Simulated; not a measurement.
# Rb3As2: a trial structure relaxed, part 2 of 2

Where does Rb3As2 go from the start given, anti-A-type sesquioxide type (P-3m1, No. 164)?

DFT PBE, scalar-relativistic, plane waves, PAW. Earlier steps stand in the parts before.

**4. Rough relaxation on the coarse mesh**

input.yaml reads:

```yaml
crystal:
  lattice:
    - [5.8871556099, 0.0, 0.0]
    - [-2.9435778049, 5.0984263142, 0.0]
    - [0.0, 0.0, 7.1273574946]
  atoms:
    - { symbol: Rb, position: [0.0, 0.0, 0.0] }
    - { symbol: Rb, position: [0.3333333333, 0.6666666667, 0.6700388388] }
    - { symbol: Rb, position: [0.6666666667, 0.3333333333, 0.3299611612] }
    - { symbol: As, position: [0.3333333333, 0.6666666667, 0.1428640029] }
    - { symbol: As, position: [0.6666666667, 0.3333333333, 0.8571359971] }
basis:
  ecutwfc: 420
kpoints:
  mp_grid: { grid: [3, 3, 4] }
hamiltonian:
  xc: pbe
scf:
  occupations: { method: gaussian, width: 0.1 }
  lower_state_search: "off"
output:
  forces: true
  stress: true
  eigenvalues: true
relax:
  adjacent_minimum: "off"
  f_tol: 0.04
  max_steps: 70
  cell: { stress_tol: 0.4 }
```

On the command line:

```
dft run input.yaml --threads 1 --pin off --max-ram 2560MiB --backend cpu --events-out ev --progress --plain --runs-dir out
```

Log, cut to the lines that bear on the results:

```text
Warning: RAYON_NUM_THREADS=1 ignored (pool sized by the plan → 1); use --threads N
[...]
Pseudopotentials: kind: paw
Pseudopotential: Rb, paw, valence charge 9, recommended cutoff 420 eV (normal), Rb.paw
Pseudopotential: As, paw, valence charge 15, recommended cutoff 420 eV (normal), As.paw
Functional definition: PBE
[...]
Crystal: 5 atoms, lattice volume = 213.929 Å³
Basis set: ecut = 420 eV, 4187 PW (Γ), exchange–correlation on 80×80×96 points (8 copies of the dense FFT grid, shifted against one another)
Bands: 35, of which v1, the nominal top of the filled ones, is band 29 counted from 1 (28 counted from 0)
Symmetry: 12 space group operations
Space group: P-3m1 (ITA 164), of the structure as read, at distance tolerance 6.0e-5 Å
k-points: 10 of 36
[...]
SCF iter   1: F=—  HF=-19514.129534 eV  |F-HF|=—  |Δ(HF+E_count)|=         —  Δρ=1.23e-3  dr2=5.33e-3  ethr=1.77e-3  ⟨swp⟩=8.8  Hψ=1520  notcnv=0
[...]
--- Stress (GPa, compression-positive) ---
        0.050453      -0.000000      -0.000000
       -0.000000       0.050453       0.000000
       -0.000000       0.000000       0.208512
  P = ⅓ Tr σ = 0.1031 GPa (1.031 kbar)
--- Band table (eV; the first three rows and the last of 10) ---
[...]
--- Relaxed structure (1 steps of the walk, 1 accepted, 1 SCFs on fresh bases) ---
  F+E_penalty+E_count = -19514.13024290 eV   max|allowed force component| = 3.308e-2 eV/Å   (the final SCF, on the basis selected at the relaxed cell)
  cell:  # Å, volume = 213.9293 Å³
    - [5.887155609896841, -2.8867740133544333e-11, 0.0]
    - [-2.9435778049234207, 5.0984263142171695, 0.0]
    - [0.0, 0.0, 7.1273574946]
  atoms:
    - { symbol: Rb, position: [0.0, 0.0, 0.0] }
    - { symbol: Rb, position: [0.33333333333333326, 0.6666666666666665, 0.6700388387999999] }
    - { symbol: Rb, position: [0.6666666666666667, 0.3333333333333333, 0.32996116119999996] }
    - { symbol: As, position: [0.33333333333333326, 0.6666666666666665, 0.14286400289999998] }
    - { symbol: As, position: [0.6666666666666667, 0.3333333333333333, 0.8571359970999998] }
```

Run time: 10 s. Hardware: 1 thread of Arm Neoverse V1, shared host; peak memory 0.43 GiB.

Step by step:

```csv
step,E - E(step 1) (eV/cell),largest force component (eV/Å),pressure (GPa),volume (Å³)
1,0.0000,0.0331,0.10,213.93
2,0.0000,0.0331,0.10,213.93
```

Step 1 is the start. Step 2 repeats the geometry before it on a plane-wave basis chosen anew for that cell, so its energy need not be comparable with the rows above.

|  | before | after | change |
| --- | --- | --- | --- |
| a (Å) | 5.887 | 5.887 | 0.0 % |
| b (Å) | 5.887 | 5.887 | 0.0 % |
| c (Å) | 7.127 | 7.127 | 0.0 % |
| volume (Å³/atom) | 42.79 | 42.79 | 0.0 % |
| shortest distance (Å) | 3.370 | 3.370 | 0.0 % |
| space group (0.01 Å) | P-3m1 | P-3m1 | same |

The run keeps the 12 symmetry operations of the start, so it could not have lowered the symmetry.

**5. The relaxation**

input.yaml, as its differences from that of step 4:

```diff
@@ -14,3 +14,3 @@
 kpoints:
-  mp_grid: { grid: [3, 3, 4] }
+  mp_grid: { grid: [6, 6, 6] }
 hamiltonian:
@@ -19,3 +19,2 @@
   occupations: { method: gaussian, width: 0.1 }
-  lower_state_search: "off"
 output:
@@ -26,4 +25,4 @@
   adjacent_minimum: "off"
-  f_tol: 0.04
-  max_steps: 70
-  cell: { stress_tol: 0.4 }
+  f_tol: 0.01
+  max_steps: 80
+  cell: { stress_tol: 0.05 }
```

On the command line:

```
dft run input.yaml --threads 1 --pin off --max-ram 2560MiB --backend cpu --events-out ev --progress --plain --runs-dir out
```

Log:

```text
Warning: RAYON_NUM_THREADS=1 ignored (pool sized by the plan → 1); use --threads N
Engine: dft, aarch64-unknown-linux-gnu
Pseudopotentials: kind: paw
Pseudopotential: Rb, paw, valence charge 9, recommended cutoff 420 eV (normal), Rb.paw
Pseudopotential: As, paw, valence charge 15, recommended cutoff 420 eV (normal), As.paw
Functional definition: PBE
  parameter kappa = 0.804
  parameter beta = 0.06672455060314922
  exchange = pbe_x(kappa = kappa, mu = beta*pi^2/3)
  correlation = pbe_c(beta = beta)
Crystal: 5 atoms, lattice volume = 213.929 Å³
Basis set: ecut = 420 eV, 4187 PW (Γ), exchange–correlation on 80×80×96 points (8 copies of the dense FFT grid, shifted against one another)
Bands: 35, of which v1, the nominal top of the filled ones, is band 29 counted from 1 (28 counted from 0)
Symmetry: 12 space group operations
Space group: P-3m1 (ITA 164), of the structure as read, at distance tolerance 6.0e-5 Å
k-points: 34 of 216
Non-local potential: Rb, projectors of the file, l = 0: 3, l = 1: 2, l = 2: 2
Non-local potential: As, projectors of the file, l = 0: 2, l = 1: 2, l = 2: 3, l = 3: 1
PAW form: soft (Blöchl's): semilocal exchange-correlation on the pseudo side does not see the compensation charge
PAW one-centre angular grid: Rb, 110 points (default); XC on 64 Gauss nodes
PAW one-centre angular grid: As, 590 points (default); XC on 64 Gauss nodes
Initial density: superposition of atomic densities (neutral atoms: chi_scale 0, normalization atom), corrected by the library's trained network
Initial wavefunctions: pseudopotential atomic-orbital guess
Functional: x = pbe(κ = 0.804, μ = 0.2195149727645171), c = pbe(β = 0.06672455060314922)
SCF iter   1: F=—  HF=-19514.134601 eV  |F-HF|=—  |Δ(HF+E_count)|=         —  Δρ=1.32e-3  dr2=5.42e-3  ethr=1.77e-3  ⟨swp⟩=9.7  Hψ=5320  notcnv=0
preconditioner: auto → LDOS  [metal: Δε(μ)=0.013 eV  Ē_g=10.793 eV  σ=0.100 eV  W_gap=0.07  n_scr=40 (ndim 8)  ℏωp=14.1 eV  f_vac=0.133  D(μ)=13.28/eV (n_scr^D=120)  β→1.0]
SCF iter   2: F=—  HF=-19514.135203 eV  |F-HF|=—  |Δ(HF+E_count)|=   6.02e-4  Δρ=6.84e-4  dr2=1.37e-3  ethr=9.51e-6  ⟨swp⟩=2.8  Hψ=2201  notcnv=0
SCF iter   3: F=—  HF=-19514.135233 eV  |F-HF|=—  |Δ(HF+E_count)|=   2.93e-5  Δρ=3.19e-4  dr2=5.17e-4  ethr=2.41e-6  ⟨swp⟩=2.0  Hψ=2145  notcnv=0
SCF iter   4: F=—  HF=-19514.135244 eV  |F-HF|=—  |Δ(HF+E_count)|=   1.12e-5  Δρ=1.92e-4  dr2=1.81e-4  ethr=9.08e-7  ⟨swp⟩=2.6  Hψ=1942  notcnv=0
SCF iter   5: F=—  HF=-19514.135216 eV  |F-HF|=—  |Δ(HF+E_count)|=   2.81e-5  Δρ=7.89e-5  dr2=4.43e-5  ethr=3.18e-7  ⟨swp⟩=3.0  Hψ=2267  notcnv=0
SCF iter   6: F=—  HF=-19514.135323 eV  |F-HF|=—  |Δ(HF+E_count)|=   1.07e-4  Δρ=2.70e-5  dr2=3.59e-6  ethr=7.77e-8  ⟨swp⟩=2.0  Hψ=2162  notcnv=0
SCF iter   7: F=—  HF=-19514.135324 eV  |F-HF|=—  |Δ(HF+E_count)|=   3.63e-7  Δρ=1.06e-5  dr2=5.58e-7  ethr=6.30e-9  ⟨swp⟩=2.0  Hψ=2149  notcnv=0
SCF iter   8: F=-19514.135324 eV  HF=-19514.135324 eV  |F-HF|=5.87e-8  |Δ(HF+E_count)|=   2.51e-7  Δρ=3.93e-6  dr2=8.86e-8  ethr=1.75e-10  ⟨swp⟩=8.5  Hψ=5853  notcnv=0
SCF 1 converged in 8 iterations: F = -19514.135324 eV  dr2 = 8.86e-8
relax step   1: F+E_penalty+E_count = -19514.13532383 eV  Δ(F+E_penalty+E_count) = +0.000e0 eV  max|allowed force component| = 4.912e-2 eV/Å  Δτ_max = 0.0000 Å  P = +0.066 GPa  Ω = 213.929 Å³  (8 SCF iters, dr2 threshold 1.00e-7 eV, accepted)
Crystal: 5 atoms, lattice volume = 214.288 Å³
Initial density: handed on by an earlier stage of this run
Initial wavefunctions: those handed on with the density
iter 1 solved again at ethr=4.34e-6 eV; its pass at ethr=3.10e-3 eV (dr2=2.48e-3 eV) is discarded
SCF iter   1: F=—  HF=-19514.138055 eV  |F-HF|=—  |Δ(HF+E_count)|=         —  Δρ=9.91e-4  dr2=2.49e-3  ethr=4.34e-6  ⟨swp⟩=2.8  Hψ=5302  notcnv=0
preconditioner: auto → LDOS  [metal: Δε(μ)=0.015 eV  Ē_g=10.816 eV  σ=0.100 eV  W_gap=0.09  n_scr=40 (ndim 8)  ℏωp=14.1 eV  f_vac=0.135  D(μ)=13.06/eV (n_scr^D=120)  β→1.0]
SCF iter   2: F=—  HF=-19514.137576 eV  |F-HF|=—  |Δ(HF+E_count)|=   4.79e-4  Δρ=5.32e-4  dr2=9.01e-4  ethr=4.34e-6  ⟨swp⟩=2.0  Hψ=2210  notcnv=0
SCF iter   3: F=—  HF=-19514.137304 eV  |F-HF|=—  |Δ(HF+E_count)|=   2.72e-4  Δρ=7.52e-5  dr2=1.64e-5  ethr=1.58e-6  ⟨swp⟩=2.0  Hψ=1921  notcnv=0
SCF iter   4: F=—  HF=-19514.137422 eV  |F-HF|=—  |Δ(HF+E_count)|=   1.18e-4  Δρ=2.85e-5  dr2=5.70e-6  ethr=2.89e-8  ⟨swp⟩=3.0  Hψ=2264  notcnv=0
SCF iter   5: F=—  HF=-19514.137422 eV  |F-HF|=—  |Δ(HF+E_count)|=   3.36e-7  Δρ=1.38e-5  dr2=1.20e-6  ethr=1.00e-8  ⟨swp⟩=2.0  Hψ=1399  notcnv=0
SCF iter   6: F=-19514.137422 eV  HF=-19514.137422 eV  |F-HF|=9.99e-8  |Δ(HF+E_count)|=   1.29e-7  Δρ=4.94e-6  dr2=1.31e-7  ethr=2.65e-10  ⟨swp⟩=4.3  Hψ=5471  notcnv=0
SCF 2 converged in 6 iterations: F = -19514.137422 eV  dr2 = 1.31e-7
relax step   2: F+E_penalty+E_count = -19514.13742219 eV  Δ(F+E_penalty+E_count) = -2.098e-3 eV  max|allowed force component| = 5.566e-2 eV/Å  Δτ_max = 0.0154 Å  P = +0.039 GPa  Ω = 214.288 Å³  energy of the carried Pulay correction = -1.006e-5 eV  (6 SCF iters, dr2 threshold 1.51e-7 eV, accepted)
Crystal: 5 atoms, lattice volume = 217.599 Å³
Basis set: ecut = 420 eV, 4225 PW (Γ), exchange–correlation on 80×80×96 points (8 copies of the dense FFT grid, shifted against one another)
iter 1 solved again at ethr=5.97e-4 eV; its pass at ethr=3.10e-3 eV (dr2=3.40e-1 eV) is discarded
SCF iter   1: F=—  HF=-19514.275648 eV  |F-HF|=—  |Δ(HF+E_count)|=         —  Δρ=1.17e-2  dr2=3.37e-1  ethr=5.97e-4  ⟨swp⟩=1.0  Hψ=6098  notcnv=0
preconditioner: auto → LDOS  [metal: Δε(μ)=0.014 eV  Ē_g=10.742 eV  σ=0.100 eV  W_gap=0.08  n_scr=40 (ndim 8)  ℏωp=14.0 eV  f_vac=0.138  D(μ)=7.85/eV (n_scr^D=58)  β→1.0]
SCF iter   2: F=—  HF=-19514.205268 eV  |F-HF|=—  |Δ(HF+E_count)|=   7.04e-2  Δρ=5.84e-3  dr2=1.13e-1  ethr=5.91e-4  ⟨swp⟩=3.1  Hψ=2679  notcnv=0  defer=3
SCF iter   3: F=—  HF=-19514.170013 eV  |F-HF|=—  |Δ(HF+E_count)|=   3.53e-2  Δρ=7.12e-4  dr2=1.36e-3  ethr=1.97e-4  ⟨swp⟩=2.1  Hψ=2125  notcnv=0  defer=7
SCF iter   4: F=—  HF=-19514.170455 eV  |F-HF|=—  |Δ(HF+E_count)|=   4.42e-4  Δρ=2.33e-4  dr2=2.53e-4  ethr=2.38e-6  ⟨swp⟩=2.0  Hψ=1748  notcnv=0  defer=7
SCF iter   5: F=—  HF=-19514.170472 eV  |F-HF|=—  |Δ(HF+E_count)|=   1.70e-5  Δρ=1.03e-4  dr2=5.93e-5  ethr=4.45e-7  ⟨swp⟩=2.0  Hψ=1712  notcnv=0  defer=7
SCF iter   6: F=—  HF=-19514.170595 eV  |F-HF|=—  |Δ(HF+E_count)|=   1.23e-4  Δρ=3.70e-5  dr2=3.95e-6  ethr=1.04e-7  ⟨swp⟩=2.0  Hψ=2068  notcnv=0  defer=7
SCF iter   7: F=—  HF=-19514.170597 eV  |F-HF|=—  |Δ(HF+E_count)|=   1.87e-6  Δρ=1.19e-5  dr2=6.11e-7  ethr=6.94e-9  ⟨swp⟩=2.0  Hψ=2159  notcnv=0  defer=7
SCF iter   8: F=-19514.170597 eV  HF=-19514.170597 eV  |F-HF|=6.11e-8  |Δ(HF+E_count)|=   7.04e-8  Δρ=5.43e-6  dr2=6.55e-8  ethr=3.40e-10  ⟨swp⟩=8.2  Hψ=5613  notcnv=0
SCF 3 converged in 8 iterations: F = -19514.170597 eV  dr2 = 6.55e-8
relax step   3: F+E_penalty+E_count = -19514.17059736 eV  Δ(F+E_penalty+E_count) = -3.318e-2 eV  max|allowed force component| = 1.221e-1 eV/Å  Δτ_max = 0.1912 Å  P = -0.143 GPa  Ω = 217.599 Å³  energy of the carried Pulay correction = -1.021e-4 eV  (8 SCF iters, dr2 threshold 1.94e-7 eV, accepted)
[... 12 lines left out ...]
relax step   4: F+E_penalty+E_count = -19514.18413202 eV  Δ(F+E_penalty+E_count) = -1.353e-2 eV  max|allowed force component| = 7.057e-2 eV/Å  Δτ_max = 0.1951 Å  P = -0.232 GPa  Ω = 220.055 Å³  energy of the carried Pulay correction = -1.695e-4 eV  (7 SCF iters, dr2 threshold 5.00e-7 eV, accepted)
[... 12 lines left out ...]
relax step   5: F+E_penalty+E_count = -19514.18925557 eV  Δ(F+E_penalty+E_count) = -5.124e-3 eV  max|allowed force component| = 2.618e-2 eV/Å  Δτ_max = 0.0854 Å  P = -0.081 GPa  Ω = 217.352 Å³  energy of the carried Pulay correction = -9.533e-5 eV  (7 SCF iters, dr2 threshold 3.11e-7 eV, accepted)
[... 11 lines left out ...]
relax step   6: F+E_penalty+E_count = -19514.19101882 eV  Δ(F+E_penalty+E_count) = -1.763e-3 eV  max|allowed force component| = 1.306e-2 eV/Å  Δτ_max = 0.0236 Å  P = -0.078 GPa  Ω = 216.841 Å³  energy of the carried Pulay correction = -8.118e-5 eV  (7 SCF iters, dr2 threshold 4.28e-8 eV, accepted)
[... 11 lines left out ...]
relax step   7: F+E_penalty+E_count = -19514.19161735 eV  Δ(F+E_penalty+E_count) = -5.985e-4 eV  max|allowed force component| = 2.281e-3 eV/Å  Δτ_max = 0.0144 Å  P = -0.007 GPa  Ω = 215.299 Å³  energy of the carried Pulay correction = -3.834e-5 eV  (6 SCF iters, dr2 threshold 2.64e-8 eV, accepted)
Basis set: ecut = 420 eV, 4201 PW (Γ), exchange–correlation on 80×80×100 points (8 copies of the dense FFT grid, shifted against one another)
Initial wavefunctions: pseudopotential atomic-orbital guess (no wavefunctions were taken with the density)
iter 1 solved again at ethr=1.50e-7 eV; its pass at ethr=3.10e-3 eV (dr2=8.57e-5 eV) is discarded
SCF iter   1: F=—  HF=-19514.191685 eV  |F-HF|=—  |Δ(HF+E_count)|=         —  Δρ=8.33e-6  dr2=2.17e-8  ethr=1.50e-7  ⟨swp⟩=4.1  Hψ=8452  notcnv=0
eigensolver tolerance schedule: the retry pair's looser diagonalisation over-reported the residual by 3951.64 of it (diagonalisation noise at 0.24 of the residual, at the tolerance the schedule requests for it); recorded, not acted on — ethr = c·dr2/N_el stays at c = 1.0e-1
preconditioner: auto → LDOS  [metal: Δε(μ)=0.019 eV  Ē_g=10.765 eV  σ=0.100 eV  W_gap=0.11  n_scr=40 (ndim 8)  ℏωp=14.1 eV  f_vac=0.137  D(μ)=6.62/eV (n_scr^D=52)  β→1.0]
SCF iter   2: F=—  HF=-19514.191667 eV  |F-HF|=—  |Δ(HF+E_count)|=   1.83e-5  Δρ=1.08e-6  dr2=2.82e-9  ethr=3.80e-11  ⟨swp⟩=3.2  Hψ=2599  notcnv=0
SCF iter   3: F=—  HF=-19514.191667 eV  |F-HF|=—  |Δ(HF+E_count)|=   3.35e-9  Δρ=3.83e-7  dr2=7.59e-10  ethr=4.94e-12  ⟨swp⟩=2.7  Hψ=2124  notcnv=0
SCF iter   4: F=—  HF=-19514.191667 eV  |F-HF|=—  |Δ(HF+E_count)|=  3.17e-10  Δρ=1.85e-7  dr2=1.67e-10  ethr=1.33e-12  ⟨swp⟩=2.0  Hψ=2171  notcnv=0
SCF iter   5: F=-19514.191667 eV  HF=-19514.191667 eV  |F-HF|=1.82e-11  |Δ(HF+E_count)|=  1.82e-11  Δρ=6.65e-8  dr2=3.17e-11  ethr=1.00e-12  ⟨swp⟩=7.0  Hψ=5237  notcnv=0
SCF 8 converged in 5 iterations: F = -19514.191667 eV  dr2 = 3.17e-11
relax step   8: F+E_penalty+E_count = -19514.19166653 eV  Δ(F+E_penalty+E_count) = -4.918e-5 eV  max|allowed force component| = 2.275e-3 eV/Å  Δτ_max = 0.0000 Å  P = -0.007 GPa  Ω = 215.299 Å³  stress off target by 1.49e-2 GPa  SCF on the basis re-selected at this cell (its energy is not comparable with the rows above)  (5 SCF iters)
basis re-selected at this cell: Δ(F+E_penalty+E_count) = -4.918e-5 eV, ΔP = +0.000 GPa vs the last step (what re-selecting the basis moved, of the pressure what is left beyond the Pulay correction that the steps carried, after the strain that the cell walked since its last selection, with what the two solves' SCF thresholds leave and, on support functions, any second-order correction that the steps lacked; it is no measure of the basis error at this ecutwfc). The dense FFT grid was sized anew with the basis: this SCF ran on 40×40×50 points, the steps before it on 40×40×48, so part of this shift can come from that change (see relax.cell in the input reference). This SCF's stress stands 1.49e-2 GPa from its target on what of the cell is left free (relax.cell.stress_tol is 5.00e-2 GPa) and its largest allowed force component is 2.28e-3 eV/Å (relax.f_tol is 1.00e-2 eV/Å): within both
SCF converged after 5 iterations
Free energy (F): -19514.191667 eV
Harris-Foulkes:  -19514.191667 eV  (|F-HF|=1.82e-11)
Internal energy: -19514.158556 eV  (E = F + TS)
E sigma→0 (E₀):  -19514.175111 eV
Entropy (-TS):   -0.033110 eV (-6.622 meV/atom)
Fermi energy:    4.529127 eV
--- Per-component energies (eV) ---
  E_band       = -864.177607
  E_kinetic    = 780.733218
  E_local      = -6904.524825  (includes V_loc(G=0)·N_el)
  E_nonlocal   = -822.125988
  E_hartree    = 3146.354814
  E_xc         = -548.161259
  E_vxc        = -566.382009  (∫ρ·V_xc dr)
  E_paw        = -11522.926770  (= ΣΔE_a)
  E_vpaw       = 355.412765  (= ΣTr[D̂ρ^β])
  E_aug_tail   = 0.000012  (compensation charges beyond the density's cutoff)
  E_ewald      = -3643.507758
  E_smearing   = -0.033110  (= −TS)
  E_closure    = 0.000000  (closes the sum)
  Σ components = -19514.191667   (vs F -19514.191667, Δ=0.00e0)
--- Forces (eV/Å), atoms counted from 1 ---
  atom   1  Rb     0.00000000     0.00000000     0.00000000
  atom   2  Rb    -0.00000000     0.00000000     0.00227507
  atom   3  Rb     0.00000000     0.00000000    -0.00227507
  atom   4  As    -0.00000000    -0.00000000    -0.00204025
  atom   5  As     0.00000000     0.00000000     0.00204025
  max |Σ_I F_I| component: 2.31e-18 eV/Å
--- Stress (GPa, compression-positive) ---
       -0.002902       0.000000      -0.000000
        0.000000      -0.002902      -0.000000
       -0.000000      -0.000000      -0.014930
  P = ⅓ Tr σ = -0.0069 GPa (-0.069 kbar)
--- Band table (eV; the first three rows and the last of 34) ---
  k-point 0: bands = ["-30.4412", "-30.4412", "-30.4404", "-30.4404", "-30.3450", "-30.3450", "-30.3444", "-30.3444", "-30.3149", "-30.3148", "-23.3456", "-23.3021", "-22.5174", "-7.5819", "-7.5819", "-7.5053", "-7.4031", "-7.4031", "-7.3432", "-6.7964", "-6.6439", "-6.6439", "-5.2839", "-4.3315", "2.8885", "2.8885", "3.5300", "3.8137", "4.7981", "4.7981", "5.2466", "7.6968", "7.6968", "8.2976", "8.3140"]
  k-point 1: bands = ["-30.4412", "-30.4412", "-30.4404", "-30.4404", "-30.3450", "-30.3450", "-30.3444", "-30.3444", "-30.3149", "-30.3148", "-23.3455", "-23.3022", "-22.5174", "-7.5820", "-7.5820", "-7.5013", "-7.4024", "-7.4024", "-7.3618", "-6.8000", "-6.6445", "-6.6445", "-5.2519", "-4.3216", "2.8750", "2.8750", "3.3059", "3.8095", "4.8088", "4.8088", "5.4006", "7.6620", "7.6620", "8.0909", "8.4788"]
  k-point 2: bands = ["-30.4412", "-30.4412", "-30.4404", "-30.4404", "-30.3450", "-30.3450", "-30.3444", "-30.3444", "-30.3149", "-30.3148", "-23.3453", "-23.3024", "-22.5174", "-7.5823", "-7.5823", "-7.4861", "-7.4058", "-7.4011", "-7.4011", "-6.8065", "-6.6455", "-6.6455", "-5.1880", "-4.3023", "2.8488", "2.8488", "3.0193", "3.6613", "4.8283", "4.8283", "5.8009", "7.4978", "7.6468", "7.6468", "8.7316"]
  k-point 33: bands = ["-30.4418", "-30.4408", "-30.4408", "-30.4398", "-30.3451", "-30.3447", "-30.3447", "-30.3444", "-30.3148", "-30.3148", "-23.3234", "-23.3234", "-22.5167", "-7.6440", "-7.6422", "-7.6422", "-7.3713", "-7.3321", "-7.3321", "-6.7801", "-6.7330", "-6.7330", "-4.5960", "-4.5960", "2.4071", "2.9910", "2.9910", "4.4982", "4.4982", "5.0353", "6.4956", "7.6517", "7.6517", "7.7799", "8.9627"]
--- Relaxed structure (7 steps of the walk, 7 accepted, 1 SCFs on fresh bases) ---
  F+E_penalty+E_count = -19514.19166653 eV   max|allowed force component| = 2.275e-3 eV/Å   (the final SCF, on the basis selected at the relaxed cell)
  cell:  # Å, volume = 215.2994 Å³
    - [5.8512695907263526, -2.8691774111243226e-11, 2.3946550042611143e-18]
    - [-2.9256347953383286, 5.067348109974743, 1.3552191239669663e-29]
    - [2.8991185935289537e-18, 1.673806900386579e-18, 7.261261219575749]
  atoms:
    - { symbol: Rb, position: [1.1037599603901821e-34, 9.207653401570352e-35, 3.8942308754202056e-19] }
    - { symbol: Rb, position: [0.3333333333333333, 0.6666666666666667, 0.6455203142296883] }
    - { symbol: Rb, position: [0.6666666666666667, 0.33333333333333337, 0.3544796857703121] }
    - { symbol: As, position: [0.3333333333333333, 0.6666666666666667, 0.09414869496742322] }
    - { symbol: As, position: [0.6666666666666667, 0.33333333333333337, 0.905851305032577] }
```

It took 2.1 min on 1 thread of Arm Neoverse V1, shared host; peak memory 0.53 GiB.

The steps of the relaxation:

| step | energy from step 1 (eV/cell) | largest force component (eV/Å) | pressure (GPa) | volume (Å³) |
| --- | --- | --- | --- | --- |
| 1 | 0.0000 | 0.0491 | 0.07 | 213.93 |
| 2 | -0.0021 | 0.0557 | 0.04 | 214.29 |
| 3 | -0.0353 | 0.1221 | -0.14 | 217.60 |
| 4 | -0.0488 | 0.0706 | -0.23 | 220.05 |
| 5 | -0.0539 | 0.0262 | -0.08 | 217.35 |
| 6 | -0.0557 | 0.0131 | -0.08 | 216.84 |
| 7 | -0.0563 | 0.0023 | -0.01 | 215.30 |
| 8 | -0.0563 | 0.0023 | -0.01 | 215.30 |

Step 1 is the start. Step 8 repeats the geometry before it on a plane-wave basis chosen anew for that cell, so its energy need not be comparable with the rows above.

|  | before | after | change |
| --- | --- | --- | --- |
| a (Å) | 5.887 | 5.851 | -0.6 % |
| b (Å) | 5.887 | 5.851 | -0.6 % |
| c (Å) | 7.127 | 7.261 | +1.9 % |
| volume (Å³/atom) | 42.79 | 43.06 | +0.6 % |
| shortest distance (Å) | 3.370 | 3.258 | -3.3 % |
| space group (0.01 Å) | P-3m1 | P-3m1 | same |

Forces and stress were held to the start's 12 operations: a distortion of lower symmetry was not tested.

**6. Results**

This closing draws on all 2 parts. Changes of volume or cell count from the first structure of part 1.

Formation energies count from the elements, computed with the same settings in runs not shown here.

| quantity | value |
| --- | --- |
| cell | a = 5.851 Å, b = 5.851 Å, c = 7.261 Å, α = 90.00°, β = 90.00°, γ = 120.00° |
| space group | P-3m1 (No. 164) |
| volume | 43.06 Å³/atom |
| gap on the mesh | none (metal) |
| formation energy from the elements | +0.029 eV/atom |

In words: The space group stayed P-3m1, and from the first guess the volume went from 32.21 to 43.06 Å³/atom. The formation energy of +0.03 eV/atom is positive, so the elements lie lower than this structure; another structure of the compound can lie lower.
